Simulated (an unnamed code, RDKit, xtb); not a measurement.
**Isomers of C5H8FNS, a sample narrowed down**

A sample of isomers of C5H8FNS is drawn. Aim: find which of them has the lowest free energy at 298.15 K, then its properties. The sample is small against all isomers, and the most stable one of this formula need not be in it.

The funnel: GFN2-xTB relaxations, single points with a density functional, relaxations at r2SCAN-D4/def2-SVP, harmonic vibrations (at GFN2-xTB), and a last energy at a higher level. All values are calculated.

**1. Candidates**

Isomers were taken from a list of plausible structures; this is a sample, not all of them. That gives 14 candidates.

| label | SMILES | spin |
| --- | --- | --- |
| c075 | C[C@H](F)SCCC#N | singlet |
| c211 | N=C1C[C@@H](F)C[C@@H]1S | singlet |
| c292 | C=C(F)C(=S)N(C)C | singlet |
| c308 | CCNCC(F)=C=S | singlet |
| c337 | C[C@H](C#N)S[C@@H](C)F | singlet |
| c469 | N=C1CC(SCF)C1 | singlet |
| c483 | C[C@]1(CF)CC(=S)N1 | singlet |
| c573 | CN(C)C(=C=S)CF | singlet |
| c597 | CS[C@@H]1C(=N)C[C@H]1F | singlet |
| c705 | NCCCC(F)=C=S | singlet |
| c721 | C/N=C\C=C(\F)SC | singlet |
| c766 | C=C[C@H](F)CC(N)=S | singlet |
| c816 | CS[C@H](F)CCC#N | singlet |
| c857 | CSC[C@H](C#N)CF | singlet |

Candidates are built by distance geometry, with a force field where one applies, in up to four conformers (letters a to d).

**2. Search with GFN2-xTB**

All 47 starts are relaxed the same way. One of them, c597a (taken from a list of plausible isomers, embedded by distance geometry and MMFF94), in full:

File start.xyz:

```xyz
16
c597a
C     -2.341132     0.169419     1.349433
C     -0.153774    -0.908330     0.016418
C      1.191268    -1.479801    -0.073205
C      1.743564    -0.400459    -0.982725
C      0.495461     0.429457    -0.517257
F     -0.176443     0.980983    -1.515812
N      1.726860    -2.575174     0.385841
S     -0.823445    -0.753077     1.778770
H     -2.880767     0.328016     2.269190
H     -2.119667     1.110683     0.849436
H     -2.947522    -0.437406     0.694313
H     -0.886701    -1.377333    -0.665178
H      1.048999    -3.053803     0.983571
H      1.749975    -0.665763    -2.035394
H      2.692773     0.018108    -0.617130
H      0.752686     1.188616     0.264291
```

Command:

```console
$ xtb start.xyz --gfn 2 --opt
```

The log of the run, shortened:

```text
* xtb version 6.7.1
[...]
          :  # basis functions                  46          :
[...]
          :  # electrons                        46          :
[...]
          :  Hamiltonian                  GFN2-xTB          :
[...]
          :  net charge                          0          :
          :  unpaired electrons                  0          :
[...]
   *** convergence criteria satisfied after 12 iterations ***
[...]
   *** GEOMETRY OPTIMIZATION CONVERGED AFTER 11 ITERATIONS ***
[...]
   *** convergence criteria satisfied after 3 iterations ***
[...]
         ::                     SUMMARY                     ::
         :::::::::::::::::::::::::::::::::::::::::::::::::::::
         :: total energy             -25.639497140138 Eh    ::
         :: gradient norm              0.000602785910 Eh/a0 ::
         :: HOMO-LUMO gap              3.189194479234 eV    ::
         ::.................................................::
         :: SCC energy               -25.906380555021 Eh    ::
         :: -> isotropic ES            0.026246835116 Eh    ::
         :: -> anisotropic ES          0.000831871077 Eh    ::
         :: -> anisotropic XC          0.014501600315 Eh    ::
         :: -> dispersion             -0.011702358648 Eh    ::
         :: repulsion energy           0.266883414883 Eh    ::
         :: add. restraining           0.000000000000 Eh    ::
         :: total charge              -0.000000000000 e     ::
         :::::::::::::::::::::::::::::::::::::::::::::::::::::
[...]
        23        2.0000           -0.3731908             -10.1550 (HOMO)
        24                         -0.2559900              -6.9658 (LUMO)
[...]
     #   Z          covCN         q      C6AA      α(0)
     1   6          3.744    -0.050    21.534     6.620
     2   6          4.016    -0.004    20.570     6.443
     3   6          3.132     0.126    25.056     8.195
     4   6          3.974    -0.086    22.065     6.674
     5   6          3.921     0.146    18.181     6.060
     6   9          0.783    -0.250    11.766     4.052
     7   7          1.772    -0.297    28.505     7.906
     8  16          1.963    -0.198   149.470    20.577
     9   1          0.925     0.064     2.158     2.297
    10   1          0.925     0.057     2.237     2.339
    11   1          0.925     0.053     2.285     2.364
    12   1          0.924     0.064     2.154     2.295
    13   1          0.860     0.166     1.297     1.784
    14   1          0.925     0.085     1.929     2.172
[...]
     #   Z sym  total        # sym  WBO       # sym  WBO       # sym  WBO
 ---------------------------------------------------------------------------
     1   6      3.977 --     8      1.010    11      0.984    10      0.984
                             9      0.980
     2   6      3.971 --     8      0.975     5      0.970     3      0.955
                            12      0.949
     3   6      3.962 --     7      1.952     4      0.997     2      0.955
     4   6      3.989 --     3      0.997     5      0.982    15      0.960
                            14      0.952
     5   6      3.898 --     4      0.982     2      0.970    16      0.964
                             6      0.934
     6   9      1.018 --     5      0.934
     7   7      3.069 --     3      1.952    13      0.936
     8  16      2.103 --     1      1.010     2      0.975
     9   1      0.995 --     1      0.980
[...]
molecular dipole:
                 x           y           z       tot (Debye)
 q only:       -0.105       0.044       0.041
   full:       -0.613       0.347      -0.140       1.825
molecular quadrupole (traceless):
[...]
          | TOTAL ENERGY              -25.639497140138 Eh   |
          | GRADIENT NORM               0.000602785910 Eh/α |
          | HOMO-LUMO GAP               3.189194479234 eV   |
           -------------------------------------------------
[...]
```

**3. The minima found**


| label | start | SMILES after | spin | energy (kcal/mol) |
| --- | --- | --- | --- | --- |
| c211c | drawn | N=C1C[C@@H](F)C[C@@H]1S | singlet | 0.0 |
| c211a | drawn | N=C1C[C@@H](F)C[C@@H]1S | singlet | 0.1 |
| c483d | drawn | C[C@]1(CF)CC(=S)N1 | singlet | 0.4 |
| c483a | drawn | C[C@]1(CF)CC(=S)N1 | singlet | 1.0 |
| c483c | drawn | C[C@]1(CF)CC(=S)N1 | singlet | 1.3 |
| c211b | drawn | N=C1C[C@@H](F)C[C@@H]1S | singlet | 1.3 |
| c292b | drawn | C=C(F)C(=S)N(C)C | singlet | 9.6 |
| c766b | drawn | C=C[C@H](F)CC(N)=S | singlet | 16.2 |
| c766a | drawn | C=C[C@H](F)CC(N)=S | singlet | 16.6 |
| c766c | drawn | C=C[C@H](F)CC(N)=S | singlet | 18.1 |
| c766d | drawn | C=C[C@H](F)CC(N)=S | singlet | 18.5 |
| c337a | drawn | C[C@H](C#N)S[C@@H](C)F | singlet | 19.9 |
| c075a | drawn | C[C@H](F)SCCC#N | singlet | 20.0 |
| c816a | drawn | CS[C@H](F)CCC#N | singlet | 20.1 |
| c337b | drawn | C[C@H](C#N)S[C@@H](C)F | singlet | 20.4 |
| c075b | drawn | C[C@H](F)SCCC#N | singlet | 20.9 |
| c816d | drawn | CS[C@H](F)CCC#N | singlet | 20.9 |
| c816b | drawn | CS[C@H](F)CCC#N | singlet | 21.1 |
| c597a | drawn | CS[C@@H]1C(=N)C[C@H]1F | singlet | 21.1 |
| c597c | drawn | CS[C@@H]1C(=N)C[C@H]1F | singlet | 21.4 |
| c075c | drawn | C[C@H](F)SCCC#N | singlet | 21.5 |
| c816c | drawn | CS[C@H](F)CCC#N | singlet | 22.1 |

**4. Single points on the low minima**

A choice of the minima (the low ones first, few conformers of a pattern, up to a cap) and the lowest that fell apart get a single point at r2SCAN-D4/def2-SVP on the tight-binding geometry, and one at HF/STO-3G for comparison. The lowest singlets are also tried as triplets at the same geometry (label ending in t). Within 30 kcal/mol but not screened, among others: c483c, c211b, c766c, c766d, c816b, c075c, c816c, c075d, c597b, c337c and 9 more. The first, c211c:

File input.yaml:

```yaml
crystal:
  periodic: [false, false, false]
  atoms:
    - symbol: C
      position_ang: [-0.778810, -1.754297, 1.650768]
    - symbol: C
      position_ang: [0.132889, -0.562479, 1.487175]
    - symbol: C
      position_ang: [-0.621407, 0.386741, 0.557120]
    - symbol: C
      position_ang: [-1.525045, -0.524827, -0.276640]
    - symbol: C
      position_ang: [-1.937346, -1.613208, 0.701854]
    - symbol: F
      position_ang: [0.245486, 1.094536, -0.244010]
    - symbol: N
      position_ang: [-0.689695, -2.737939, 2.423238]
    - symbol: S
      position_ang: [-3.395907, -1.042198, 1.683461]
    - symbol: H
      position_ang: [0.110915, -2.741126, 3.048890]
    - symbol: H
      position_ang: [1.055749, -0.885296, 0.996471]
    - symbol: H
      position_ang: [0.398282, -0.112845, 2.443972]
    - symbol: H
      position_ang: [-1.202724, 1.130122, 1.114157]
    - symbol: H
      position_ang: [-0.937834, -0.953382, -1.091840]
    - symbol: H
      position_ang: [-2.377256, 0.004031, -0.699812]
    - symbol: H
      position_ang: [-2.222294, -2.554592, 0.234207]
    - symbol: H
      position_ang: [-3.387631, -2.080721, 2.512145]
basis:
  gaussian:
    orbitals: def2-SVP
hamiltonian:
  xc: {name: r2SCAN}
  dispersion: d4
scf:
  lower_state_search: "off"
```

Command:

```console
$ dft run input.yaml --threads 4 --pin off --max-ram 7830MiB --events-out events.jsonl --progress --plain --runs-dir runs
```

The log of the run, shortened:

```text
Warning: RAYON_NUM_THREADS=4 ignored (pool sized by the plan → 4); use --threads N
Functional definition: r2SCAN
  name "r2SCAN"
[...]
1779 factors; their error is unknown
[...]
mean field -20340.88311788 eV, -747.5136670362 hartree, gradient 7.0e-6 eV, S^2 0.000000; 0 other end points of the search recorded, 0 dependent functions left out
reference -20340.88312811 eV, -747.5136674123 hartree; 35, 35 occupied and 121, 121 virtual orbitals, 1779 factors
Total energy: -20341.00108261 eV, -747.5180021603 hartree
Checks for a lower state left out: stability, starts, cluster_reference, orbital_swaps, neighbouring_geometries, increment
```

Wall time 2.3 s (4 threads of Arm Neoverse V1, shared host); peak memory 0.23 GiB.

Relative energies in kcal/mol, each column from its lowest structure that stays in one piece:

| label | SMILES | spin | GFN2-xTB | HF/STO-3G | r2SCAN-D4/def2-SVP |
| --- | --- | --- | --- | --- | --- |
| c211a | N=C1C[C@@H](F)C[C@@H]1S | singlet | 0.1 | 5.8 | 0.0 |
| c211c | N=C1C[C@@H](F)C[C@@H]1S | singlet | 0.0 | 5.8 | 0.2 |
| c766b | C=C[C@H](F)CC(N)=S | singlet | 16.2 | 54.0 | 1.6 |
| c766a | C=C[C@H](F)CC(N)=S | singlet | 16.6 | 53.5 | 1.8 |
| c483d | C[C@]1(CF)CC(=S)N1 | singlet | 0.4 | 24.4 | 3.1 |
| c483a | C[C@]1(CF)CC(=S)N1 | singlet | 1.0 | 24.8 | 3.8 |
| c075a | C[C@H](F)SCCC#N | singlet | 20.0 | 0.0 | 6.6 |
| c337a | C[C@H](C#N)S[C@@H](C)F | singlet | 19.9 | 1.3 | 7.3 |
| c816a | CS[C@H](F)CCC#N | singlet | 20.1 | 0.6 | 7.8 |
| c075b | C[C@H](F)SCCC#N | singlet | 20.9 | 0.8 | 7.8 |
| c337b | C[C@H](C#N)S[C@@H](C)F | singlet | 20.4 | 1.9 | 8.7 |
| c816d | CS[C@H](F)CCC#N | singlet | 20.9 | 1.2 | 8.7 |
| c292b | C=C(F)C(=S)N(C)C | singlet | 9.6 | 52.7 | 12.5 |
| c857c | CSC[C@H](C#N)CF | singlet | 23.4 | 7.2 | 14.5 |
| c597a | CS[C@@H]1C(=N)C[C@H]1F | singlet | 21.1 | 23.8 | 24.1 |
| c597c | CS[C@@H]1C(=N)C[C@H]1F | singlet | 21.4 | 24.6 | 24.7 |
| c766bt | C=C[C@H](F)CC(N)=S | triplet | – | – | 75.7 |
| c211at | N=C1C[C@@H](F)C[C@@H]1S | triplet | – | – | 96.4 |

Measured from c211a, GFN2-xTB misplaces c766a by 15 kcal/mol against r2SCAN-D4/def2-SVP, so minima dropped on its energies alone could hide the lowest isomer.

**5. Third filter: density-functional geometries**

6 candidates are relaxed at r2SCAN-D4/def2-SVP (chosen among the lowest in one piece, one conformer a pattern). The first, c211a:

File input.yaml:

```yaml
crystal:
  periodic: [false, false, false]
  atoms:
    - {symbol: C, position_ang: [0.017408, 0.066412, -0.703173]}
    - {symbol: C, position_ang: [-0.796072, -1.207655, -0.749501]}
    - {symbol: C, position_ang: [-0.506136, -1.927377, 0.567577]}
    - {symbol: C, position_ang: [-0.019859, -0.837744, 1.522552]}
    - {symbol: C, position_ang: [0.739133, 0.128238, 0.616755]}
    - {symbol: F, position_ang: [0.502902, -2.851828, 0.370918]}
    - {symbol: N, position_ang: [0.120970, 0.983182, -1.551266]}
    - {symbol: S, position_ang: [0.822777, 1.830685, 1.282790]}
    - {symbol: H, position_ang: [-0.388054, 0.852209, -2.420407]}
    - {symbol: H, position_ang: [-1.856336, -0.962660, -0.835936]}
    - {symbol: H, position_ang: [-0.515836, -1.824900, -1.604869]}
    - {symbol: H, position_ang: [-1.356091, -2.497783, 0.955364]}
    - {symbol: H, position_ang: [-0.876247, -0.332387, 1.970722]}
    - {symbol: H, position_ang: [0.603059, -1.248198, 2.314998]}
    - {symbol: H, position_ang: [1.769119, -0.212438, 0.467010]}
    - {symbol: H, position_ang: [0.822836, 2.383799, 0.072929]}
basis:
  gaussian:
    orbitals: def2-SVP
relax:
  f_tol: 0.006
scf:
  lower_state_search: off
hamiltonian:
  xc: r2scan
  dispersion: d4
```

Command:

```console
$ dft run input.yaml --threads 4 --pin off --max-ram 7830MiB --events-out events.jsonl --progress --plain --runs-dir runs
```

The log of the run, shortened:

```text
Warning: RAYON_NUM_THREADS=4 ignored (pool sized by the plan → 4); use --threads N
[...]
[... 2 set-up lines as earlier in the session ...]
[...]
1779 factors; their error is unknown
[...]
mean field -20340.89378187 eV, -747.5140589309 hartree, gradient 2.5e-6 eV, S^2 0.000000; 0 other end points of the search recorded, 0 dependent functions left out
[...]
reference -20340.89379207 eV, -747.5140593054 hartree; 35, 35 occupied and 121, 121 virtual orbitals, 1779 factors
relax step   1: F+E_penalty+E_count = -20341.01064385 eV  Δ(F+E_penalty+E_count) = +0.000e0 eV  max|allowed force component| = 1.131e0 eV/Å  Δτ_max = 0.0000 Å  (20 SCF iters, accepted)
[...]
relax step   3: F+E_penalty+E_count = -20341.09805441 eV  Δ(F+E_penalty+E_count) = -2.062e-2 eV  max|allowed force component| = 1.362e-1 eV/Å  Δτ_max = 0.0875 Å  (21 SCF iters, accepted)
[...]
Atom 7 at     0.943292     1.817596     1.300997 Å, force     0.000378     0.003916     0.000334 eV/Å
Atom 8 at    -0.451782     0.798489    -2.400147 Å, force    -0.001067     0.001576    -0.000403 eV/Å
Atom 9 at    -1.876678    -0.954764    -0.777609 Å, force     0.000137     0.000353     0.000614 eV/Å
Atom 10 at    -0.575153    -1.824110    -1.626289 Å, force    -0.000499    -0.000285     0.000008 eV/Å
Atom 11 at    -1.263520    -2.588922     0.925439 Å, force    -0.001407     0.001802    -0.000048 eV/Å
Atom 12 at    -0.985733    -0.308614     1.886476 Å, force    -0.000500    -0.000212    -0.000608 eV/Å
Atom 13 at     0.478114    -1.203207     2.391569 Å, force    -0.000033    -0.000127     0.000307 eV/Å
Atom 14 at     1.728769    -0.317000     0.465183 Å, force     0.001218    -0.001908     0.000053 eV/Å
Atom 15 at     0.929686     2.369892     0.060329 Å, force    -0.000823    -0.001191    -0.000412 eV/Å
Dipole moment:    -0.527887    -0.372816    -0.229367 e Å
Checks for a lower state left out: stability, starts, cluster_reference, orbital_swaps, neighbouring_geometries, increment
```

It took 27 s on 4 threads of Arm Neoverse V1, shared host; peak memory 0.23 GiB.

Energy change by step (eV): 0.0000, -0.0668, -0.0874, -0.0904, -0.0941, -0.0946, -0.0949, -0.0950, -0.0950.

After the run. Bond lengths: C1–C2 1.524 Å, C2–C3 1.526 Å, C3–C4 1.525 Å, C1–C5 1.524 Å, C4–C5 1.532 Å, C3–F6 1.395 Å, C1–N7 1.268 Å, C5–S8 1.820 Å, N7–H9 1.026 Å, C2–H10 1.104 Å, C2–H11 1.101 Å, C3–H12 1.103 Å, C4–H13 1.104 Å, C4–H14 1.100 Å, C5–H15 1.106 Å, S8–H16 1.358 Å. Some angles: C1–C2–C3 105.0°, C2–C1–C5 107.8°, C2–C1–N7 129.6°, C5–C1–N7 122.5°, C2–C3–C4 104.5°, C2–C3–F6 108.5°, C4–C3–F6 108.4°, C3–C4–C5 102.7°, C1–C5–C4 103.6°, C1–C5–S8 113.9°.

**6. The relaxed candidates**

| label | spin | r2SCAN-D4/def2-SVP (kcal/mol) | r2SCAN-D4/def2-SVP, relaxed (kcal/mol) | time |
| --- | --- | --- | --- | --- |
| c211a | singlet | 0.0 | 0.0 | 27 s |
| c766b | singlet | 1.6 | 2.0 | 35 s |
| c483d | singlet | 3.1 | 3.8 | 27 s |
| c075a | singlet | 6.6 | 7.0 | 22 s |
| c337a | singlet | 7.3 | 7.7 | 20 s |
| c816a | singlet | 7.8 | 8.3 | 27 s |

c211a: Bond lengths: C1–C2 1.524 Å, C2–C3 1.526 Å, C3–C4 1.525 Å, C1–C5 1.524 Å, C4–C5 1.532 Å, C3–F6 1.395 Å, C1–N7 1.268 Å, C5–S8 1.820 Å, N7–H9 1.026 Å, C2–H10 1.104 Å, C2–H11 1.101 Å, C3–H12 1.103 Å, C4–H13 1.104 Å, C4–H14 1.100 Å, C5–H15 1.106 Å, S8–H16 1.358 Å. Some angles: C1–C2–C3 105.0°, C2–C1–C5 107.8°, C2–C1–N7 129.6°, C5–C1–N7 122.5°, C2–C3–C4 104.5°, C2–C3–F6 108.5°, C4–C3–F6 108.4°, C3–C4–C5 102.7°, C1–C5–C4 103.6°, C1–C5–S8 113.9°.

c766b: Bond lengths: C1–C2 1.335 Å, C2–C3 1.496 Å, C3–C4 1.531 Å, C4–C5 1.515 Å, C3–F6 1.403 Å, C5–N7 1.347 Å, C5–S8 1.654 Å, C1–H9 1.094 Å, C1–H10 1.093 Å, C2–H11 1.097 Å, C3–H12 1.107 Å, C4–H13 1.098 Å, C4–H14 1.105 Å, N7–H15 1.014 Å, N7–H16 1.016 Å. Some angles: C1–C2–C3 124.3°, C2–C3–C4 113.5°, C2–C3–F6 110.1°, C4–C3–F6 108.8°, C3–C4–C5 113.9°, C4–C5–N7 114.2°, C4–C5–S8 122.4°, N7–C5–S8 123.4°, C1–C2–H11 121.0°, C3–C2–H11 114.8°.

c483d: Bond lengths: C1–C2 1.519 Å, C2–C3 1.517 Å, C2–C4 1.560 Å, C4–C5 1.534 Å, C3–F6 1.384 Å, C2–N7 1.475 Å, C5–N7 1.357 Å, C5–S8 1.631 Å, C1–H9 1.101 Å, C1–H10 1.102 Å, C1–H11 1.100 Å, C3–H12 1.104 Å, C3–H13 1.105 Å, C4–H14 1.100 Å, C4–H15 1.101 Å, N7–H16 1.018 Å. Some angles: C1–C2–C3 112.1°, C1–C2–C4 117.0°, C1–C2–N7 113.9°, C3–C2–C4 113.6°, C3–C2–N7 112.0°, C4–C2–N7 85.8°, C2–C3–F6 109.2°, C2–C4–C5 86.4°, C4–C5–N7 91.1°, C4–C5–S8 135.7°.

c075a: Bond lengths: C1–C2 1.509 Å, C3–C4 1.538 Å, C4–C5 1.459 Å, C2–F6 1.394 Å, C5–N7 1.163 Å, C2–S8 1.815 Å, C3–S8 1.818 Å, C1–H9 1.100 Å, C1–H10 1.099 Å, C1–H11 1.100 Å, C2–H12 1.105 Å, C3–H13 1.101 Å, C3–H14 1.103 Å, C4–H15 1.101 Å, C4–H16 1.103 Å. Some angles: C1–C2–F6 108.8°, C1–C2–S8 110.1°, F6–C2–S8 111.0°, C3–C4–C5 111.6°, C4–C3–S8 113.2°, C4–C5–N7 178.1°, C2–S8–C3 100.0°, C1–C2–H12 112.2°, F6–C2–H12 106.4°, S8–C2–H12 108.4°.

**7. Are they minima? Harmonic frequencies**

The lowest few in one piece go on as finalists (c816a drops out). In this search the thermal terms come from GFN2-xTB at its own nearest minimum. The first, c211a:

File start.xyz:

```xyz
16
c211a
C      0.006590     0.085246    -0.699406
C     -0.802030    -1.206127    -0.743191
C     -0.459662    -1.931349     0.554821
C     -0.075779    -0.817378     1.523468
C      0.733935     0.135391     0.638347
F      0.662769    -2.729783     0.333222
N      0.090754     1.016195    -1.556745
S      0.943292     1.817596     1.300997
H     -0.451782     0.798489    -2.400147
H     -1.876678    -0.954764    -0.777609
H     -0.575153    -1.824110    -1.626289
H     -1.263520    -2.588922     0.925439
H     -0.985733    -0.308614     1.886476
H      0.478114    -1.203207     2.391569
H      1.728769    -0.317000     0.465183
H      0.929686     2.369892     0.060329
```

Command:

```console
$ xtb start.xyz --gfn 2 --ohess tight
```

The log of the run, shortened:

```text
* xtb version 6.7.1
[...]
          :  # basis functions                  46          :
[...]
          :  # electrons                        46          :
[...]
          :  Hamiltonian                  GFN2-xTB          :
[...]
          :  net charge                          0          :
          :  unpaired electrons                  0          :
[...]
   *** convergence criteria satisfied after 11 iterations ***
[...]
   *** GEOMETRY OPTIMIZATION CONVERGED AFTER 10 ITERATIONS ***
[...]
   *** convergence criteria satisfied after 3 iterations ***
[...]
         ::                     SUMMARY                     ::
         :::::::::::::::::::::::::::::::::::::::::::::::::::::
         :: total energy             -25.673084089849 Eh    ::
         :: gradient norm              0.000137962070 Eh/a0 ::
         :: HOMO-LUMO gap              3.005300655894 eV    ::
         ::.................................................::
         :: SCC energy               -25.933420926942 Eh    ::
         :: -> isotropic ES            0.030364386135 Eh    ::
         :: -> anisotropic ES         -0.000709720340 Eh    ::
         :: -> anisotropic XC          0.012427804064 Eh    ::
         :: -> dispersion             -0.012320177547 Eh    ::
         :: repulsion energy           0.260336837093 Eh    ::
         :: add. restraining           0.000000000000 Eh    ::
         :: total charge              -0.000000000000 e     ::
         :::::::::::::::::::::::::::::::::::::::::::::::::::::
[...]
        23        2.0000           -0.3703627             -10.0781 (HOMO)
        24                         -0.2599201              -7.0728 (LUMO)
[...]
molecular dipole:
                 x           y           z       tot (Debye)
 q only:       -0.731      -0.067      -0.306
   full:       -1.055      -0.608      -0.635       3.491
molecular quadrupole (traceless):
[...]
          | TOTAL ENERGY              -25.673084089851 Eh   |
          | TOTAL ENTHALPY            -25.542509951372 Eh   |
          | TOTAL FREE ENERGY         -25.585015024824 Eh   |
          | GRADIENT NORM               0.000138039647 Eh/α |
[...]
```

**8. Thermal terms of the finalists**

As xtb prints them, at 298.15 K, with its own treatment of low modes:

| label | SMILES | spin | lowest mode (cm⁻¹) | zero-point (kcal/mol) | G − E (kcal/mol) |
| --- | --- | --- | --- | --- | --- |
| c211a | N=C1C[C@@H](F)C[C@@H]1S | singlet | 49 | 76.2 | 55.3 |
| c766b | C=C[C@H](F)CC(N)=S | singlet | 33 | 76.4 | 54.7 |
| c483d | C[C@]1(CF)CC(=S)N1 | singlet | 54 | 77.5 | 56.3 |
| c075a | C[C@H](F)SCCC#N | singlet | 37 | 76.0 | 53.6 |
| c337a | C[C@H](C#N)S[C@@H](C)F | singlet | 38 | 75.8 | 53.7 |

(Part 1 of 2 ends here.)
